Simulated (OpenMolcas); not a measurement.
# A workflow on C3H10V (VHMe3)

Aim: a series of 9 runs (ROHF/ANO-RCC-MB, CASSCF(1,5)/ANO-RCC-VDZ, CASPT2[IPEA 0](1,5)/ANO-RCC-VDZ, PC-NEVPT2(1,5)/ANO-RCC-VDZ, MC-PDFT[ftPBE](1,5)/ANO-RCC-VDZ, SC-NEVPT2(1,5)/ANO-RCC-VDZ, CASPT2[IPEA 0.15](1,5)/ANO-RCC-VDZ) of C3H10V (VHMe3). 

The calculation is run with OpenMolcas 26.06.

### Step 1. Starting point

C3H10V has 14 atoms, charge 0, and is taken as a doublet. As SMILES, `[H][V]([CH3])([CH3])[CH3]`. The shape comes from GFN2-xTB, which is rough for such elements, and wasn't checked as a minimum.

Bond lengths: V1–C3 2.012 Å, V1–C7 2.011 Å, V1–C11 2.012 Å, V1–H2 1.499 Å, C3–H4 1.096 Å, C3–H5 1.098 Å, C3–H6 1.097 Å, C7–H8 1.096 Å, C7–H9 1.098 Å, C7–H10 1.097 Å, C11–H12 1.096 Å, C11–H13 1.096 Å, C11–H14 1.098 Å. Some angles: C3–V1–C7 109.4°, C3–V1–C11 109.4°, C7–V1–C11 109.3°, V1–C3–H4 112.1°, V1–C3–H5 106.8°, V1–C3–H6 111.7°, H2–V1–C3 109.6°, H2–V1–C7 109.6°, H2–V1–C11 109.5°, V1–C7–H8 111.9°.

### Step 2. The energy at ROHF/ANO-RCC-MB (DKH2) (run 1)

Input file step1.input:

```
&gateway
coord
14
angstrom
V        0.004330       0.004810       0.565690
H        0.012670       0.014000       2.065060
C        1.895480       0.006920      -0.120180
H        2.464760       0.870470       0.243670
H        1.836370       0.059330      -1.215350
H        2.430000      -0.908390       0.160830
C       -0.955880       1.636350      -0.114150
H       -2.003040       1.658660       0.210270
H       -0.926920       1.587460      -1.210530
H       -0.469080       2.563750       0.210710
C       -0.941370      -1.645320      -0.089860
H       -1.996190      -1.656360       0.208860
H       -0.465860      -2.564790       0.271360
H       -0.885290      -1.626900      -1.186380
basis=ANO-RCC-MB
group=NoSym
&seward
&scf
uhf
spin=2
prorbitals=1 1
&rasscf
fileorb=$Project.UnaOrb
spin=2
nactel=1 0 0
inactive=25
ras2=1
outorbitals=Canonical
orblisting=NoCore
```

Command:

```sh
$ export MOLCAS_MEM=1860
$ pymolcas step1.input > step1.log
```

Log:

```text
--- Start Module: gateway ---
[...]
--- Stop Module: gateway /rc=_RC_ALL_IS_WELL_ ---
[...]
      Basis functions           43
[...]
--- Start Module: scf ---
[...]
       Convergence after  29 Iterations
[...]
::    Total SCF energy                              -1067.3172173149
[...]
      Total spin, S                                     0.6851562491
[...]
--- Stop Module: scf /rc=_RC_ALL_IS_WELL_ ---
[...]
--- Start Module: rasscf ---
[...]
      Number of active orbitals                  1
[...]
      Spin quantum number                      0.5
[...]
      Active orbitals                            1
[...]
      Number of CSFs                             1
[...]
      Number of root(s) required                 1
[...]
      Convergence after 26 iterations
[...]
      printout of CI-coefficients larger than  0.05 for root  1
      energy=   -1067.308998
      conf/sym  1     Coeff  Weight
             1  u   1.00000 1.00000
      Natural orbitals and occupation numbers for root  1
      sym 1:   1.000000
      ************************************************************************************************************************
      *                                                    Final results                                                     *
[...]
::    RASSCF root number  1 Total energy:  -1067.30899837
[...]
      Total electronic charge=   51.000000
      Total            charge=   -0.000000
[...]
      Dipole Moment (debye):
      Origin of the operator (angstrom)=    0.0020    0.0022    0.2544
                   X= -9.2297E-02               Y= -5.1772E-03               Z= -6.2519E-01           Total=  6.3199E-01
      Quadrupole Moment (debye*angstrom):
[...]
--- Stop Module: rasscf /rc=_RC_ALL_IS_WELL_ ---
[...]
```

It took 8.4 s on 1 thread of Arm Neoverse V2, shared host; peak memory 0.41 GiB.

### Step 3. The excited states at CASSCF(1,5)/ANO-RCC-VDZ (DKH2, RICD fitting, 5 states averaged) (run 2)

Input file step2.inp:

```
* C3H10V CASSCF

&GATEWAY
  Coord
  14
  angstrom
  V        0.004330       0.004810       0.565690
  H        0.012670       0.014000       2.065060
  C        1.895480       0.006920      -0.120180
  H        2.464760       0.870470       0.243670
  H        1.836370       0.059330      -1.215350
  H        2.430000      -0.908390       0.160830
  C       -0.955880       1.636350      -0.114150
  H       -2.003040       1.658660       0.210270
  H       -0.926920       1.587460      -1.210530
  H       -0.469080       2.563750       0.210710
  C       -0.941370      -1.645320      -0.089860
  H       -1.996190      -1.656360       0.208860
  H       -0.465860      -2.564790       0.271360
  H       -0.885290      -1.626900      -1.186380
  Basis=ANO-RCC-MB
  Group=NoSym

&SEWARD

&RASSCF
  FileOrb=$CurrDir/step1.RasOrb
  Spin=2
  Nactel=1 0 0
  Inactive=25
  Ras2=5
  CIRoot=5 5 1
  OrbListing=Nothing
>>> COPY $Project.RunFile RUNFIL1
>>> COPY $Project.RasOrb INPORB

&GATEWAY
  Coord
  14
  angstrom
  V        0.004330       0.004810       0.565690
  H        0.012670       0.014000       2.065060
  C        1.895480       0.006920      -0.120180
  H        2.464760       0.870470       0.243670
  H        1.836370       0.059330      -1.215350
  H        2.430000      -0.908390       0.160830
  C       -0.955880       1.636350      -0.114150
  H       -2.003040       1.658660       0.210270
  H       -0.926920       1.587460      -1.210530
  H       -0.469080       2.563750       0.210710
  C       -0.941370      -1.645320      -0.089860
  H       -1.996190      -1.656360       0.208860
  H       -0.465860      -2.564790       0.271360
  H       -0.885290      -1.626900      -1.186380
  Basis=ANO-RCC-VDZ
  Group=NoSym
  RICD

&SEWARD
>>> COPY $Project.RunFile RUNFIL2

&EXPBAS

&RASSCF
  FileOrb=$Project.ExpOrb
  Spin=2
  Nactel=1 0 0
  Inactive=25
  Ras2=5
  CIRoot=5 5 1
  OrbListing=NoCore
  OrbAppear=Compact
```

Command:

```sh
$ export MOLCAS_MEM=1860
$ pymolcas step2.inp > step2.log
```

Log:

```text
--- Start Module: gateway ---
[...]
      Basis functions           43
[...]
      Number of active orbitals                  5
[...]
      Spin quantum number                      0.5
[...]
      Active orbitals                            5
[...]
      Number of CSFs                             5
[...]
      Number of root(s) required                 5
[...]
      Convergence after 13 iterations
[...]
      Natural orbitals and occupation numbers for root  1
      sym 1:   0.000000   0.000000   1.000000   0.000000   0.000000
      Natural orbitals and occupation numbers for root  2
      sym 1:   1.000000   0.000000   0.000000   0.000000   0.000000
      Natural orbitals and occupation numbers for root  3
      sym 1:   0.000000   1.000000  -0.000000   0.000000   0.000000
[...]
::    RASSCF root number  1 Total energy:  -1067.30379512
::    RASSCF root number  2 Total energy:  -1067.30370297
[...]
      Basis functions           74
[...]
--- Start Module: expbas ---
[...]
      Convergence after 14 iterations
[...]
      Natural orbitals and occupation numbers for root  2
      sym 1:   0.000000  -0.000000   1.000000  -0.000000   0.000000
      Natural orbitals and occupation numbers for root  3
      sym 1:   0.000000  -0.000000   0.000000  -0.000000   1.000000
      Natural orbitals and occupation numbers for root  4
      sym 1:   0.000000   1.000000   0.000000  -0.000000   0.000000
      Natural orbitals and occupation numbers for root  5
      sym 1:   0.000000  -0.000000  -0.000000   1.000000   0.000000
[...]
::    RASSCF root number  2 Total energy:  -1067.42582778
::    RASSCF root number  3 Total energy:  -1067.36162348
::    RASSCF root number  4 Total energy:  -1067.36158329
::    RASSCF root number  5 Total energy:  -1067.34934561
[...]
      Total electronic charge=   51.000000
      Total            charge=   -0.000000
[...]
```

It took 15 s on 1 thread of Arm Neoverse V2, shared host; peak memory 0.41 GiB.

The roots found:

```csv
excited state,energy (eV)
1,0.002
2,1.749
3,1.751
4,2.084
```

Runs 3 to 8 aren't shown in full; the table further down has their settings and results.

### Step 4. The vertical excitations at CASPT2[IPEA 0.15](1,5)/ANO-RCC-VDZ (DKH2, RICD fitting, ipea shift 0.15 Eh, pt2 variant XMS, 5 states averaged) (run 9)

Input file step9.inp:

```
>>> EXPORT MOLCAS_PRINT=2

&GATEWAY
 Coord
 14
 angstrom
 V        0.004330       0.004810       0.565690
 H        0.012670       0.014000       2.065060
 C        1.895480       0.006920      -0.120180
 H        2.464760       0.870470       0.243670
 H        1.836370       0.059330      -1.215350
 H        2.430000      -0.908390       0.160830
 C       -0.955880       1.636350      -0.114150
 H       -2.003040       1.658660       0.210270
 H       -0.926920       1.587460      -1.210530
 H       -0.469080       2.563750       0.210710
 C       -0.941370      -1.645320      -0.089860
 H       -1.996190      -1.656360       0.208860
 H       -0.465860      -2.564790       0.271360
 H       -0.885290      -1.626900      -1.186380
 Basis = ANO-RCC-VDZ
 Group = NoSym
 RICD

&SEWARD

&RASSCF
 FileOrb = $CurrDir/step2.RasOrb
 Spin = 2
 Nactel = 1 0 0
 Inactive = 25
 Ras2 = 5
 CIRoot = 5 5 1
 OrbListing = NoCore
 OrbAppear = Compact

&CASPT2
 XMultistate = all
 IPEA = 0.15
 Imaginary = 0.2
 Properties
```

Command:

```sh
$ export MOLCAS_MEM=1860
$ pymolcas step9.inp > step9.log
```

Log:

```text
[...]
      Basis functions           74
[...]
      Number of active orbitals                  5
[...]
      Spin quantum number                      0.5
[...]
      Active orbitals                            5
[...]
      Number of CSFs                             5
[...]
      Number of root(s) required                 5
[...]
      Convergence after  4 iterations
[...]
      printout of CI-coefficients larger than  0.05 for root  1
      energy=   -1067.425915
      conf/sym  11111     Coeff  Weight
             1  u0000   0.70801 0.50128
             3  00u00   0.70617 0.49867
[...]
      Natural orbitals and occupation numbers for root  1
      sym 1:   1.000000  -0.000000  -0.000000  -0.000000  -0.000000
      Natural orbitals and occupation numbers for root  2
      sym 1:   0.000000   0.000000   1.000000   0.000000  -0.000000
      Natural orbitals and occupation numbers for root  3
      sym 1:   0.000000   0.000000  -0.000000  -0.000000   1.000000
      Natural orbitals and occupation numbers for root  4
      sym 1:   0.000000   1.000000   0.000000   0.000000   0.000000
      Natural orbitals and occupation numbers for root  5
      sym 1:   0.000000  -0.000000   0.000000   1.000000   0.000000
      ************************************************************************************************************************
      *                                                    Final results                                                     *
[...]
::    RASSCF root number  1 Total energy:  -1067.42591533
::    RASSCF root number  2 Total energy:  -1067.42582753
[...]
::    XMS-CASPT2 Root  2     Total energy:  -1068.03230834
::    XMS-CASPT2 Root  3     Total energy:  -1067.94727031
::    XMS-CASPT2 Root  4     Total energy:  -1067.94721154
::    XMS-CASPT2 Root  5     Total energy:  -1067.93593212
[...]
```

It took 9.9 s on 1 thread of Arm Neoverse V2, shared host; peak memory 0.16 GiB.

The roots found:

```csv
excited state,energy (eV)
1,0.003
2,2.317
3,2.318
4,2.625
```

### Step 5. All runs side by side

| run | level | integral approximation | task | energy (Eh) | dipole moment (D) of the reference | wall time |
| --- | --- | --- | --- | --- | --- | --- |
| 1 | ROHF/ANO-RCC-MB (DKH2) | none | energy | -1067.308998 | 0.63 | 8.4 s |
| 2 | CASSCF(1,5)/ANO-RCC-VDZ (DKH2, RICD fitting, 5 states averaged) | RICD | excited | -1067.425916 | 0.40 | 15 s |
| 3 | CASSCF(1,5)/ANO-RCC-VDZ (DKH2, RICD fitting, multiplet size 2, 5 states averaged) | RICD | magnetism | -1067.425915 | – | 6.3 s |
| 4 | CASPT2[IPEA 0](1,5)/ANO-RCC-VDZ (DKH2, RICD fitting, ipea shift 0 Eh, multiplet size 2, pt2 variant XMS, 5 states averaged) | RICD | magnetism | -1068.036409 | – | 9 s |
| 5 | PC-NEVPT2(1,5)/ANO-RCC-VDZ (DKH2, RICD fitting, pt2 variant QD-PC-NEVPT2, 5 states averaged) | RICD | excited | -1068.007140 | 0.40 | 7.8 s |
| 6 | MC-PDFT[ftPBE](1,5)/ANO-RCC-VDZ (DKH2, RICD fitting, 5 states averaged) | RICD | excited | -1069.350366 | 0.40 | 13 s |
| 7 | CASPT2[IPEA 0](1,5)/ANO-RCC-VDZ (DKH2, RICD fitting, ipea shift 0 Eh, pt2 variant SS) | RICD | energy | -1068.010621 | 0.35 | 6.9 s |
| 8 | SC-NEVPT2(1,5)/ANO-RCC-VDZ (DKH2, RICD fitting, pt2 variant SC-NEVPT2) | RICD | energy | -1067.995553 | 0.35 | 6.6 s |
| 9 | CASPT2[IPEA 0.15](1,5)/ANO-RCC-VDZ (DKH2, RICD fitting, ipea shift 0.15 Eh, pt2 variant XMS, 5 states averaged) | RICD | excited | -1068.032414 | 0.40 | 9.9 s |

### Step 6. Outcome

| quantity | value |
| --- | --- |
| run 9, CASPT2[IPEA 0.15](1,5)/ANO-RCC-VDZ: energy of the lowest of 5 roots | -1068.03241 Eh |
| run 9, CASPT2[IPEA 0.15](1,5)/ANO-RCC-VDZ: dipole moment (CASSCF density) | 0.40 D |
| run 9, CASPT2[IPEA 0.15](1,5)/ANO-RCC-VDZ: lowest excitation energy within this active space | 0.00 eV |

In words: In run 1 the basis is minimal, so the values are rough. All runs together took 82 s, the longest 15 s.
